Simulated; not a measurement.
# CrC3: a trial structure relaxed, part 3 of 4

Where does CrC3 go from the start given, BiF3 (D0_3) type (Fm-3m, No. 225)?

DFT PBE, scalar-relativistic, plane waves, PAW.

### Step 5. Changed: hubbard.sites [{species: Cr, l: d, u_eff: 6.0}], hubbard.double_counting fll, occupations.method tetrahedron, width left out

The input, input.yaml:

```yaml
crystal:
  lattice:
    - [0.0, 2.5182467902, 2.5182467902]
    - [2.5182467902, 0.0, 2.5182467902]
    - [2.5182467902, 2.5182467902, 0.0]
  atoms:
    - { symbol: Cr, position: [0.0, 0.0, 0.0], spin: 1.52 }
    - { symbol: C, position: [0.5, 0.5, 0.5] }
    - { symbol: C, position: [0.25, 0.25, 0.25] }
    - { symbol: C, position: [0.75, 0.75, 0.75] }
basis:
  ecutwfc: 420
kpoints:
  mp_grid: { grid: [16, 16, 16] }
hamiltonian:
  xc: pbe
  hubbard: { sites: [{ species: Cr, l: d, u_eff: 6.0 }], double_counting: fll }
scf:
  occupations: { method: tetrahedron }
output:
  forces: true
  eigenvalues: true
  stress: true
magnetization:
  spin_polarized: true
```

Started as:

```sh
$ dft run input.yaml --threads 1 --pin off --max-ram 2560MiB --backend cpu --events-out ev --progress --plain --runs-dir out
```

Standard output:

```text
Warning: output.forces, output.stress, relax.cell or npt_langevin: where a Kohn–Sham band that disperses or a degenerate level is filled in part under the method tetrahedron, the forces or the stress that this run publishes need not agree with its energy (scf.occupations.method in the input reference, under Limitations); prefer a smearing scheme for the forces or the stress
Warning: RAYON_NUM_THREADS=1 ignored (pool sized by the plan → 1); use --threads N
Cr: projections on atomic orbitals take those of the free atom [Ne] 3s2 3p6 3d5 4s1, of charge +0.00 (hamiltonian.pseudopotentials.projection_atoms); the dataset's partial waves leave at most 7.0e-7 of an orbital's norm unspanned inside its sphere
C: projections on atomic orbitals take those of the free atom [He] 2s2 2p2, of charge +0.00 (hamiltonian.pseudopotentials.projection_atoms); the dataset's partial waves leave at most 3.7e-9 of an orbital's norm unspanned inside its sphere
Engine: dft, aarch64-unknown-linux-gnu
Pseudopotentials: kind: paw
Pseudopotential: Cr, paw, valence charge 14, recommended cutoff 420 eV (normal), Cr.paw
Pseudopotential: C, paw, valence charge 4, recommended cutoff 420 eV (normal), C.paw
Functional definition: PBE
  parameter kappa = 0.804
  parameter beta = 0.06672455060314922
  exchange = pbe_x(kappa = kappa, mu = beta*pi^2/3)
  correlation = pbe_c(beta = beta)
Crystal: 4 atoms, lattice volume = 31.939 Å³
Basis set: ecut = 420 eV, 609 PW (Γ), exchange–correlation on 48×48×48 points (8 copies of the dense FFT grid, shifted against one another)
Bands: 18, of which v1, the nominal top of the filled ones, is band 13 counted from 1 (12 counted from 0)
Symmetry: 48 space group operations
Space group: Fm-3m (ITA 225), of the structure as read, at distance tolerance 3.2e-5 Å
Magnetic group: BNS 225.116 (UNI 1618), of the structure as read, at distance tolerance 3.2e-5 Å
k-points: 145 of 4096
Non-local potential: Cr, projectors of the file, l = 0: 3, l = 1: 2, l = 2: 3, l = 3: 1
Non-local potential: C, projectors of the file, l = 0: 2, l = 1: 2, l = 2: 1
PAW form: soft (Blöchl's): semilocal exchange-correlation on the pseudo side does not see the compensation charge
PAW one-centre angular grid: Cr, 590 points (default); XC on 64 Gauss nodes
PAW one-centre angular grid: C, 110 points (default); XC on 64 Gauss nodes
Initial density: superposition of atomic densities (chi_scale 0.1, normalization cell, long waves kept (reshape's long-wave potential 0.00 eV rms))
Starting moments: Σ|m| = 1.52 μB on 1 of 4 sites
Initial wavefunctions: pseudopotential atomic-orbital guess
Functional: x = pbe(κ = 0.804, μ = 0.2195149727645171), c = pbe(β = 0.06672455060314922)
SCF iter   1: F=—  HF=-4116.134977 eV  |F-HF|=—  |Δ(HF+E_count)|=         —  Δρ=1.66e-1 (↑1.66e-1 ↓1.26e-1)  dr2=3.14e1  dr2_m=2.55e-1  M=1.173 μB ∫|m|=1.513 μB  β_m=0.30  ethr=3.10e-3  ⟨swp⟩=4.6  Hψ=21418  notcnv=0
preconditioner: auto → Kerker (q_TF=auto, 2.636 Å⁻¹)  [metal: no gap  n_scr=14 (ndim 8)  ℏωp=27.9 eV  f_vac=0.000]
spin=Collinear: Kerker preconditioning applied to the charge; magnetization (m = ρ↑ − ρ↓) channel mixes plain (no charge-response kernel on spin).
SCF iter   2: F=—  HF=-4113.167625 eV  |F-HF|=—  |Δ(HF+E_count)|=    2.97e0  Δρ=9.43e-2 (↑9.43e-2 ↓3.60e-2)  dr2=1.55e0  dr2_m=1.03e0  M=2.112 μB ∫|m|=2.726 μB  β_m=1.00  ethr=3.10e-3  ⟨swp⟩=3.1  Hψ=13610  notcnv=0  defer=181
SCF iter   3: F=—  HF=-4113.357581 eV  |F-HF|=—  |Δ(HF+E_count)|=   1.90e-1  Δρ=2.29e-2 (↑2.29e-2 ↓1.52e-2)  dr2=1.06e-1  dr2_m=6.28e-2  M=2.220 μB ∫|m|=3.108 μB  β_m=1.00  ethr=3.10e-3  ⟨swp⟩=2.8  Hψ=12523  notcnv=0  defer=193
SCF iter   4: F=—  HF=-4113.664367 eV  |F-HF|=—  |Δ(HF+E_count)|=   3.07e-1  Δρ=1.39e-2 (↑7.33e-3 ↓1.39e-2)  dr2=4.61e-2  dr2_m=2.49e-2  M=2.378 μB ∫|m|=3.335 μB  β_m=0.30  ethr=4.08e-4  ⟨swp⟩=2.9  Hψ=11598  notcnv=0  defer=226
Mixer restart at iter 4: flushing history
spin-set hold released at iteration 4 (site moments contracting): the magnetisation degrees of freedom join the quasi-Newton model from the next iteration; the mixer history was flushed
SCF iter   5: F=—  HF=-4113.942399 eV  |F-HF|=—  |Δ(HF+E_count)|=   2.78e-1  Δρ=2.27e-2 (↑2.27e-2 ↓1.46e-2)  dr2=2.57e-2  dr2_m=9.42e-2  M=2.569 μB ∫|m|=3.510 μB  β_m=0.65  ethr=1.77e-4  ⟨swp⟩=2.3  Hψ=7998  notcnv=0  defer=222
SCF iter   6: F=—  HF=-4114.317063 eV  |F-HF|=—  |Δ(HF+E_count)|=   3.75e-1  Δρ=1.82e-2 (↑1.82e-2 ↓1.64e-2)  dr2=3.57e-3  dr2_m=8.40e-2  M=2.767 μB ∫|m|=3.702 μB  β_m=0.62  ethr=9.87e-5  ⟨swp⟩=3.0  Hψ=10900  notcnv=0  defer=219
SCF iter   7: F=—  HF=-4114.501929 eV  |F-HF|=—  |Δ(HF+E_count)|=   1.85e-1  Δρ=7.31e-3 (↑7.31e-3 ↓4.34e-3)  dr2=3.75e-3  dr2_m=9.31e-3  M=2.956 μB ∫|m|=3.945 μB  β_m=0.81  ethr=1.37e-5  ⟨swp⟩=3.3  Hψ=12521  notcnv=0  defer=233
SCF iter   8: F=—  HF=-4114.512286 eV  |F-HF|=—  |Δ(HF+E_count)|=   1.04e-2  Δρ=2.66e-3 (↑2.66e-3 ↓1.41e-3)  dr2=6.89e-4  dr2_m=1.13e-3  M=2.984 μB ∫|m|=4.010 μB  β_m=0.91  ethr=1.37e-5  ⟨swp⟩=2.4  Hψ=11434  notcnv=0  defer=249
SCF iter   9: F=—  HF=-4114.514370 eV  |F-HF|=—  |Δ(HF+E_count)|=   2.08e-3  Δρ=1.48e-3 (↑1.48e-3 ↓2.63e-4)  dr2=9.86e-4  dr2_m=1.27e-4  M=2.998 μB ∫|m|=4.048 μB  β_m=0.93  ethr=2.65e-6  ⟨swp⟩=2.7  Hψ=9861  notcnv=0  defer=251
SCF iter  10: F=—  HF=-4114.514197 eV  |F-HF|=—  |Δ(HF+E_count)|=   1.73e-4  Δρ=4.92e-4 (↑4.92e-4 ↓1.89e-4)  dr2=1.56e-4  dr2_m=1.17e-5  M=2.997 μB ∫|m|=4.053 μB  β_m=0.83  ethr=2.65e-6  ⟨swp⟩=2.4  Hψ=8107  notcnv=0  defer=253
SCF iter  11: F=—  HF=-4114.514123 eV  |F-HF|=—  |Δ(HF+E_count)|=   7.36e-5  Δρ=1.08e-4 (↑1.08e-4 ↓3.30e-5)  dr2=3.76e-6  dr2_m=1.08e-6  M=2.995 μB ∫|m|=4.052 μB  β_m=0.92  ethr=6.02e-7  ⟨swp⟩=2.3  Hψ=7630  notcnv=0  defer=254
SCF iter  12: F=—  HF=-4114.514118 eV  |F-HF|=—  |Δ(HF+E_count)|=   5.60e-6  Δρ=2.58e-5 (↑2.11e-5 ↓2.58e-5)  dr2=2.39e-7  dr2_m=7.37e-8  M=2.995 μB ∫|m|=4.051 μB  β_m=0.96  ethr=1.45e-8  ⟨swp⟩=2.6  Hψ=8877  notcnv=0  defer=254
iter 13 met the thresholds in force, and the SCF goes on: an eigenvalue changes by 1808.76 meV, over its tolerance of 10.00 meV (output.eigenvalues, Limitations)
SCF iter  13: F=-4114.514117 eV  HF=-4114.514117 eV  |F-HF|=3.53e-9  |Δ(HF+E_count)|=   4.22e-7  Δρ=4.69e-6 (↑4.69e-6 ↓4.23e-6)  dr2=1.39e-9  dr2_m=5.36e-9  M=2.995 μB ∫|m|=4.051 μB  β_m=0.98  ethr=3.85e-10  ⟨swp⟩=5.5  Hψ=17275  notcnv=0
iter 14 met the thresholds in force, and the SCF goes on: an eigenvalue changes by 1808.76 meV, over its tolerance of 10.00 meV (output.eigenvalues, Limitations)
SCF iter  14: F=-4114.514116 eV  HF=-4114.514116 eV  |F-HF|=5.09e-11  |Δ(HF+E_count)|=   1.14e-6  Δρ=1.19e-6 (↑9.15e-7 ↓1.19e-6)  dr2=2.67e-10  dr2_m=2.70e-10  M=2.995 μB ∫|m|=4.051 μB  β_m=0.99  ethr=5.33e-12  ⟨swp⟩=1.0  Hψ=17119  notcnv=0
SCF iter  15: F=-4114.514116 eV  HF=-4114.514116 eV  |F-HF|=1.82e-12  |Δ(HF+E_count)|=   3.63e-7  Δρ=1.35e-7 (↑1.33e-7 ↓1.35e-7)  dr2=6.34e-12  dr2_m=3.41e-12  M=2.995 μB ∫|m|=4.051 μB  ethr=1.03e-12  ⟨swp⟩=1.0  Hψ=15327  notcnv=0
SCF 1 converged in 15 iterations: F = -4114.514116 eV  dr2 = 6.34e-12
this state was not tested for a lower state beside it, because cold or Methfessel-Paxton smearing, or corrected tetrahedra, fill the levels in a way that the test cannot read (fill_not_monotonic; see scf.lower_state_search)
SCF converged after 15 iterations
an eigenvalue changed by more than its tolerance at an iteration that met the thresholds in force, so the SCF went on 2 times: the last check found none over its tolerance
Magnetization: 2.9945 μB (14.4973 up, 11.5027 down)
Absolute magnetization: 4.0514 μB (∫|ρ↑−ρ↓|, with the PAW one-centre terms)
Spin contamination: 0.5481 ħ² per cell (⟨S²⟩ above its minimum at these occupations)
Per-site moments (μB) at R_I (Å): [(2.9908183484966173, 0.8996070984911264), (-0.062574677115957, 0.8996070984911264), (-0.19181774009128794, 0.8996070984911264), (-0.19181774009128777, 0.8996070984911264)]
Free energy (F): -4114.514116 eV
Harris-Foulkes:  -4114.514116 eV  (|F-HF|=1.82e-12)
Internal energy: -4114.514116 eV  (E = F + TS)
E sigma→0 (E₀):  -4114.514116 eV
Entropy (-TS):   0.000001 eV (0.000 meV/atom)
Fermi energy:    14.300073 eV
--- Per-component energies (eV) ---
  E_band       = -133.484746
  E_kinetic    = 588.805246
  E_local      = -1627.479534  (includes V_loc(G=0)·N_el)
  E_nonlocal   = 170.197917
  E_hartree    = 676.336161
  E_xc         = -280.518483
  E_vxc        = -352.408274  (∫ρ·V_xc dr)
  E_hubbard    = 3.645193  (on-site DFT+U / exact-exchange correction)
  E_vhub       = -6.901303  (the Hubbard potential's part of the band-sum identity)
  E_paw        = -1491.790699  (= ΣΔE_a)
  E_vpaw       = -258.371601  (= ΣTr[D̂ρ^β])
  E_aug_tail   = 0.000387  (compensation charges beyond the density's cutoff)
  E_ewald      = -2153.710303
  E_smearing   = 0.000001  (= −TS)
  E_closure    = -0.000000  (closes the sum)
  Σ components = -4114.514116   (vs F -4114.514116, Δ=0.00e0)
--- Forces (eV/Å), atoms counted from 1 ---
  atom   1  Cr    -0.00000000    -0.00000000    -0.00000000
  atom   2  C      0.00000000    -0.00000000    -0.00000000
  atom   3  C      0.00000000     0.00000000     0.00000000
  atom   4  C      0.00000000    -0.00000000     0.00000000
  max |Σ_I F_I| component: 1.11e-16 eV/Å
--- Stress (GPa, compression-positive) ---
       26.023017      -0.000000       0.000000
        0.000000      26.023017      -0.000000
        0.000000      -0.000000      26.023017
  P = ⅓ Tr σ = 26.0230 GPa (260.230 kbar)
--- Band table (eV; the first three rows and the last of 290) ---
  k-point 0 ↑: bands = ["-58.3812", "-29.7761", "-29.7761", "-29.7761", "-2.5625", "7.9902", "7.9902", "7.9902", "8.3677", "9.8708", "9.8708", "10.8111", "11.8794", "11.8794", "11.8794", "17.1623", "17.1623", "17.1623"]
  k-point 1 ↑: bands = ["-58.3811", "-29.7776", "-29.7763", "-29.7763", "-2.5021", "7.2686", "8.0024", "8.0024", "9.0256", "9.7372", "9.7372", "10.3974", "12.0775", "12.0775", "12.4644", "16.1799", "16.6685", "16.6685"]
  k-point 2 ↑: bands = ["-58.3809", "-29.7819", "-29.7769", "-29.7769", "-2.3225", "6.3632", "8.0113", "8.0113", "9.3114", "9.4958", "9.4958", "10.3622", "12.5322", "12.5322", "13.3698", "15.2415", "16.1075", "16.1075"]
  k-point 144 ↓: bands = ["-54.8924", "-26.3795", "-26.3795", "-26.3650", "2.4265", "2.9106", "2.9106", "6.6888", "11.2566", "11.2566", "14.1099", "15.1962", "16.5024", "16.8038", "17.9051", "17.9051", "19.6739", "20.4949"]
Occupation matrices written to <dir>
```

Wall time 18 s (1 thread of Arm Neoverse V2, shared host); peak memory 0.46 GiB.

```csv
run,ending,energy change,pressure (GPa),gap (eV),abs. moment (μB),force (eV/Å),cycles,time
step 4,converged,0,0.0,0.00,1.76,0.00,-,39 s
variant,converged,+1.24 eV/atom (σ→0) (U changed: no physical gain or loss),26.0,0.00,4.05,0.00,15,18 s
```

Changing the Hubbard U and smearing moves the energy by +1.24 eV/atom (σ→0 values), and the pressure goes from 0.0 to 26.0 GPa and the absolute moment goes from 1.76 to 4.05 μB. The U term adds an energy of its own, so the shift says nothing about which run is better.

### Step 6. Stability test: the unmoved cell on a coarse mesh

The input, input.yaml:

```yaml
crystal:
  lattice:
    - [0.0, 2.5182467902, 2.5182467902]
    - [2.5182467902, 2.5182467902, 0.0]
    - [-2.5182467902, 5.0364935803, -2.5182467902]
  atoms:
    - { symbol: Cr, position: [0.5, 0.5, 0.5], spin: 1.52 }
    - { symbol: Cr, position: [0.0, 1.0, 1.0], spin: 1.52 }
    - { symbol: C, position: [0.75, 0.75, 0.75] }
    - { symbol: C, position: [0.25, 0.25, 0.25] }
    - { symbol: C, position: [0.375, 0.375, 0.875] }
    - { symbol: C, position: [0.875, 0.875, 0.375] }
    - { symbol: C, position: [0.125, 0.125, 0.625] }
    - { symbol: C, position: [0.625, 0.625, 0.125] }
basis:
  ecutwfc: 420
kpoints:
  mp_grid: { grid: [8, 8, 8] }
hamiltonian:
  xc: pbe
scf:
  occupations: { method: gaussian, width: 0.1 }
output:
  forces: true
  stress: true
  eigenvalues: true
  populations: true
magnetization:
  spin_polarized: true
```

Started as:

```sh
$ dft run input.yaml --threads 1 --pin off --max-ram 2560MiB --backend cpu --events-out ev --progress --plain --runs-dir out
```

Standard output (excerpt; [...] marks lines left out):

```text
[...]
SCF converged after 12 iterations
Magnetization: 3.1648 μB (27.5824 up, 24.4176 down)
Absolute magnetization: 3.5603 μB (∫|ρ↑−ρ↓|, with the PAW one-centre terms)
Spin contamination: 0.1603 ħ² per cell (⟨S²⟩ above its minimum at these occupations)
[...]
Free energy (F): -8238.941749 eV
[...]
E sigma→0 (E₀):  -8238.930049 eV
Entropy (-TS):   -0.023401 eV (-2.925 meV/atom)
Fermi energy:    14.119372 eV
[...]
  P = ⅓ Tr σ = -0.0690 GPa (-0.690 kbar)
--- Band table (eV; the first three rows and the last of 130) ---
[...]
--- Löwdin populations: 8 sites ---
  site symbol       q [e]    m [muB]
     0     Cr     13.2167     1.6153
     1     Cr     13.2167     1.6153
     2      C      4.1373     0.0048
     3      C      4.1373     0.0048
     4      C      4.2745    -0.0282
     5      C      4.2745    -0.0282
     6      C      4.2745    -0.0282
     7      C      4.2745    -0.0282
  spilling = 0.003733 (of n_electrons = 52.000000)
```

Wall time 27 s (1 thread of Arm Neoverse V2, shared host); peak memory 0.49 GiB.

Site by site:

```csv
atom,moment in the atom's sphere (μB),Löwdin electrons
Cr1,1.39,13.22
Cr2,1.39,13.22
C3,0.00,4.14
C4,0.00,4.14
C5,-0.03,4.27
C6,-0.03,4.27
C7,-0.03,4.27
C8,-0.03,4.27
```

The Löwdin counts miss 0.19 of the 52 electrons, which the atomic orbitals do not span, so they are no charges.

The cell is 2 times the relaxed one, so that distortions of longer period can show.

[end of part 3 of 4]
